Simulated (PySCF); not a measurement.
# C7H9O2−: a tour of settings, part 2 of 2

PySCF 2.14.0. Atoms count from 0. The steps go on from the part before.

## Step 5: Ultraviolet spectrum: PBE0/def2-SVPD

What the job is given:

```
{"job": {"kind": "uv", "xc": "PBE0", "basis": "def2-SVPD", "nstates": 6, "ntriplets": 5, "tda": false, "scf": {"aux": "def2-universal-jkfit"}}, "charge": -1, "multiplicity": 1}
C     -2.246337     0.299799    -0.000060
C     -0.794468     0.036439     0.388761
C     -0.141103    -0.992922    -0.523416
C      1.292351    -1.234787    -0.083701
C      2.103558     0.069575    -0.089965
O      3.331765     0.000055    -0.287079
C      1.389520     1.248065     0.144758
C      0.016680     1.353175     0.389178
O     -0.579509     2.419521     0.631574
H     -2.308942     0.552942    -1.057512
H     -2.873749    -0.572831     0.188445
H     -2.621267     1.145488     0.571910
H     -0.774277    -0.344525     1.420971
H     -0.144309    -0.615042    -1.550604
H     -0.713607    -1.930774    -0.508229
H      1.305553    -1.639833     0.935205
H      1.793081    -1.959932    -0.732891
H      1.956302     2.171905     0.150999
```

Level: TDDFT PBE0/def2-SVPD, vertical, gas phase, core orbitals frozen in the response.

The log of the run:

```text
final grid: 149224 points
cycle   1  E = -421.6536122108  dE =  1.342e+00  |g| = 1.086e+00  |ddm| = 6.939e+00
cycle   2  E = -420.9025257415  dE =  7.511e-01  |g| = 2.213e+00  |ddm| = 1.048e+01
cycle   3  E = -421.8920204104  dE = -9.895e-01  |g| = 2.800e-01  |ddm| = 9.439e+00
cycle   4  E = -421.9100453385  dE = -1.802e-02  |g| = 8.707e-02  |ddm| = 7.757e-01
cycle   5  E = -421.9119209204  dE = -1.876e-03  |g| = 1.342e-02  |ddm| = 2.414e-01
cycle   6  E = -421.9119544539  dE = -3.353e-05  |g| = 6.875e-03  |ddm| = 4.031e-02
cycle   7  E = -421.9119636222  dE = -9.168e-06  |g| = 3.144e-03  |ddm| = 1.768e-02
cycle   8  E = -421.9119657873  dE = -2.165e-06  |g| = 5.904e-04  |ddm| = 5.991e-03
cycle   9  E = -421.9119658607  dE = -7.344e-08  |g| = 1.841e-04  |ddm| = 2.206e-03
cycle  10  E = -421.9119658685  dE = -7.728e-09  |g| = 5.429e-05  |ddm| = 5.470e-04
cycle  11  E = -421.9119658692  dE = -7.144e-10  |g| = 1.669e-05  |ddm| = 1.639e-04
converged SCF energy = -421.9119658692

Static polarisability (au): isotropic 101.593, principal 71.631 99.592 133.556

Singlet excitations
state   eV       nm        f      main configurations
  1   4.4260    280.1   0.01917   H->L 0.94
  2   4.4431    279.0   0.00059   H-1->L+1 0.69, H-1->L 0.18, H-1->L+2 0.09
  3   4.7993    258.3   0.00675   H-2->L+1 0.58, H-2->L 0.19
  4   4.8937    253.4   0.02894   H->L+2 0.66, H->L+1 0.27
  5   5.0597    245.0   0.06036   H->L+3 0.73, H->L+1 0.14
  6   5.0916    243.5   0.09546   H-1->L 0.46, H->L+3 0.20, H-1->L+1 0.13

Triplet excitations (Tamm-Dancoff, eV): 3.2996 4.0594 4.3356 4.4483 4.8922
```

Wall time 74 s (1 thread of Arm Neoverse V1, shared host); peak memory 1 GiB.

The orbitals next to the gap, with their largest atomic shares:

```
orbital     eV                        atoms
 HOMO−3  -5.01    O5 30 %, O8 26 %, C4 13 %
 HOMO−2  -2.37     O8 37 %, O5 25 %, C7 8 %
 HOMO−1  -1.99     O5 42 %, O8 28 %, C6 7 %
   HOMO  -1.30    C6 33 %, O5 20 %, O8 19 %
   LUMO   3.89  C0 18 %, H10 13 %, H14 12 %
 LUMO+1   4.29    C4 18 %, C7 16 %, O5 16 %
 LUMO+2   4.46     C0 14 %, C3 10 %, H9 9 %
```

With each of the 6 states as a Gaussian band of 0.4 eV half-width at 1/e, the curve within the window shown has maxima at 246 nm (ε 7,500) L/(mol cm). Beyond the last state computed it falls off for lack of states. The curve at chosen wavelengths:

```tsv
nm	ε (L/mol/cm)
230	3712
234	5140
238	6398
241	7079
245	7512
249	7384
253	6795
256	6154
260	5183
264	4219
268	3362
271	2817
275	2225
279	1767
283	1414
286	1200
290	965
294	772
298	611
301	507
305	391
309	295
313	219
316	172
320	123
324	87
```

Leading natural transition orbitals of singlet state 6: the hole lies on O5, O8 about 35 % each; C6 10 %; the particle on H10, H14 about 15 % each; H12, H15 about 13 % each; H9, H11 about 7 % each.

Leading natural transition orbitals of singlet state 1: the hole lies on C6 39 %; O5, O8 about 20 % each; C4, C7 about 6 % each; the particle on H10, H14 about 18 % each; H12 12 %; 4 H atoms about 8 % each.

Ground-state properties from the same run:

```
           property  computed
polarisability (Å³)     15.05
 HOMO–LUMO gap (eV)      5.20
      −ε(HOMO) (eV)      1.30
```

## Step 6: Ultraviolet spectrum: LDA/IGLO-II

Settings changed since step 5:

```diff
@@ -1,2 +1,2 @@
-{"job": {"kind": "uv", "xc": "PBE0", "basis": "def2-SVPD", "nstates": 6, "ntriplets": 5, "tda": false, "scf": {"aux": "def2-universal-jkfit"}}, "charge": -1, "multiplicity": 1}
+{"job": {"kind": "uv", "xc": "LDA", "basis": "IGLO-II", "nstates": 3, "ntriplets": 0, "tda": true}, "charge": -1, "multiplicity": 1}
 C     -2.246337     0.299799    -0.000060
```

Method: TDA LDA/IGLO-II, vertical, gas phase, core orbitals frozen in the response.

The log of the run:

```text
coarse grid: 15360 points
cycle   1  E = -418.8452226662  dE =  1.163e+00  |g| = 1.326e+00  |ddm| = 3.561e+00
cycle   2  E = -414.2814279277  dE =  4.564e+00  |g| = 3.917e+00  |ddm| = 1.999e+01
cycle   3  E = -418.9789851158  dE = -4.698e+00  |g| = 9.530e-01  |ddm| = 1.986e+01
cycle   4  E = -419.1838572004  dE = -2.049e-01  |g| = 3.339e-01  |ddm| = 1.171e+00
cycle   5  E = -419.1633014712  dE =  2.056e-02  |g| = 4.558e-01  |ddm| = 9.053e-01
cycle   6  E = -419.2102824274  dE = -4.698e-02  |g| = 9.839e-02  |ddm| = 5.821e-01
cycle   7  E = -419.2121874103  dE = -1.905e-03  |g| = 3.796e-02  |ddm| = 1.378e-01
cycle   8  E = -419.2125057297  dE = -3.183e-04  |g| = 8.393e-03  |ddm| = 3.946e-02
cycle   9  E = -419.2125210501  dE = -1.532e-05  |g| = 3.618e-03  |ddm| = 1.098e-02
cycle  10  E = -419.2125238703  dE = -2.820e-06  |g| = 8.945e-04  |ddm| = 3.863e-03
final grid: 149224 points
cycle  11  E = -419.2317500846  dE = -9.488e-05  |g| = 5.257e-03  |ddm| = 6.124e-02
cycle  12  E = -419.2317397108  dE =  1.037e-05  |g| = 8.575e-03  |ddm| = 1.376e-02
cycle  13  E = -419.2317557221  dE = -1.601e-05  |g| = 2.068e-03  |ddm| = 9.293e-03
cycle  14  E = -419.2317564284  dE = -7.062e-07  |g| = 1.131e-03  |ddm| = 3.285e-03
cycle  15  E = -419.2317566833  dE = -2.549e-07  |g| = 3.794e-04  |ddm| = 1.355e-03
cycle  16  E = -419.2317567087  dE = -2.546e-08  |g| = 1.155e-04  |ddm| = 3.940e-04
cycle  17  E = -419.2317567112  dE = -2.418e-09  |g| = 3.682e-05  |ddm| = 1.624e-04
cycle  18  E = -419.2317567115  dE = -3.141e-10  |g| = 8.111e-06  |ddm| = 4.283e-05
converged SCF energy = -419.2317567115

Static polarisability (au): isotropic 95.824, principal 65.793 96.556 125.122

Singlet excitations
state   eV       nm        f      main configurations
  1   3.8552    321.6   0.00081   H-1->L 0.96
  2   4.1911    295.8   0.01640   H->L+1 0.65, H-2->L 0.16, H->L 0.09
  3   4.2284    293.2   0.00316   H-1->L+1 0.60, H->L+1 0.19, H-2->L 0.18
```

It took 43 s on 1 thread of Arm Neoverse V1, shared host; peak memory 0.79 GiB.

This run: HOMO -0.30 eV, LUMO 3.33 eV; lowest singlet 3.86 eV.

## Step 7: Side by side: NMR shifts

Isotropic shieldings (ppm) of some atoms, chosen among heavy atoms and hydrogens apart, with basis size and wall time:

```
                                 run     C4     C7     C1    H17    H16     O5     O8  functions  time
                          PBE0/3-21G   45.4   45.9  171.5  29.25  31.92  -96.0  -63.7         99  17 s
BHandHLYP/ANO-RCC-VDZP in chloroform  -10.1  -10.8  147.4  27.32  30.13  -33.1  -27.4        171  52 s
```

## Step 8: Comparing the runs: electronic excitations

Excitations and ground-state properties, with basis size and wall time:

```
           run  lowest singlet (eV)  brightest (eV)      f  gap (eV)  α (Å³)  functions  time
PBE0/def2-SVPD                 4.43            5.09  0.095      5.20   15.05        258  74 s
   LDA/IGLO-II                 3.86            4.19  0.016      3.63   14.20        252  43 s
```

## Step 9: Summary of results

The summary covers parts 1 to 2.

```
                                                           quantity                                           value
                                ¹³C shifts against TMS (PBE0/3-21G)  164.1, 163.6, 90.0, 38.0, 37.4, 32.5, 19.8 ppm
¹H shifts against TMS (PBE0/3-21G, means over atoms taken as alike)    4.02, 2.16, 1.84, 1.62, 1.59, 1.35, 0.94 ppm
                                ¹⁷O shifts against H2O (PBE0/3-21G)                                428.1, 395.7 ppm
                     largest coupling of the table (wB97X/6-311G**)                        ¹J(C,H) C6–H17, 122.4 Hz
                                    lowest singlet (PBE0/def2-SVPD)                     4.43 eV (280 nm), f = 0.019
                           brightest single state of those computed                     state 6, 5.09 eV, f = 0.095
                                                     lowest triplet                                         3.30 eV
                                       range of the shielding of O5                              -96.0 to -33.1 ppm
                                        range of the lowest singlet                                 3.86 to 4.43 eV
```

**Reading.** Single values in the summary come from the first sound run of each kind (PBE0/3-21G; wB97X/6-311G**; PBE0/def2-SVPD), which need not be the best level. Of the pairs tabulated at wB97X/6-311G**, C6–H17 couples most strongly (122.4 Hz; Fermi contact 120.0 Hz). Couplings across rotatable bonds belong to this one conformer; where others are populated, the observed values are averages. The first singlet state (HOMO→LUMO 0.94) lies at 4.43 eV and is weak; of the 6 states computed, the strongest absorption comes from state 6 at 5.09 eV (the last computed, so partners may be missing). The lowest triplet lies 1.13 eV below the lowest singlet (triplets in Tamm-Dancoff, singlets in full TDDFT). The lowest singlet lies above −ε(HOMO); no detachment energy was computed, so the anion's states may not be bound. In ppm, O5 moves most: its shielding spreads over 62.9 ppm, from -96.0 (PBE0/3-21G) to -33.1 (BHandHLYP/ANO-RCC-VDZP in chloroform). The lowest singlet runs from 3.86 eV (LDA/IGLO-II) to 4.43 eV (PBE0/def2-SVPD), while the orbital gap spans 3.63 to 5.20 eV. Some runs use the Tamm-Dancoff approximation and others full TDDFT, which shifts states apart from functional and basis. The lowest state need not be the same one in every run. The runs solved for a few states only, so the brightest column depends on that window. Couplings from bases without tight functions are rough.
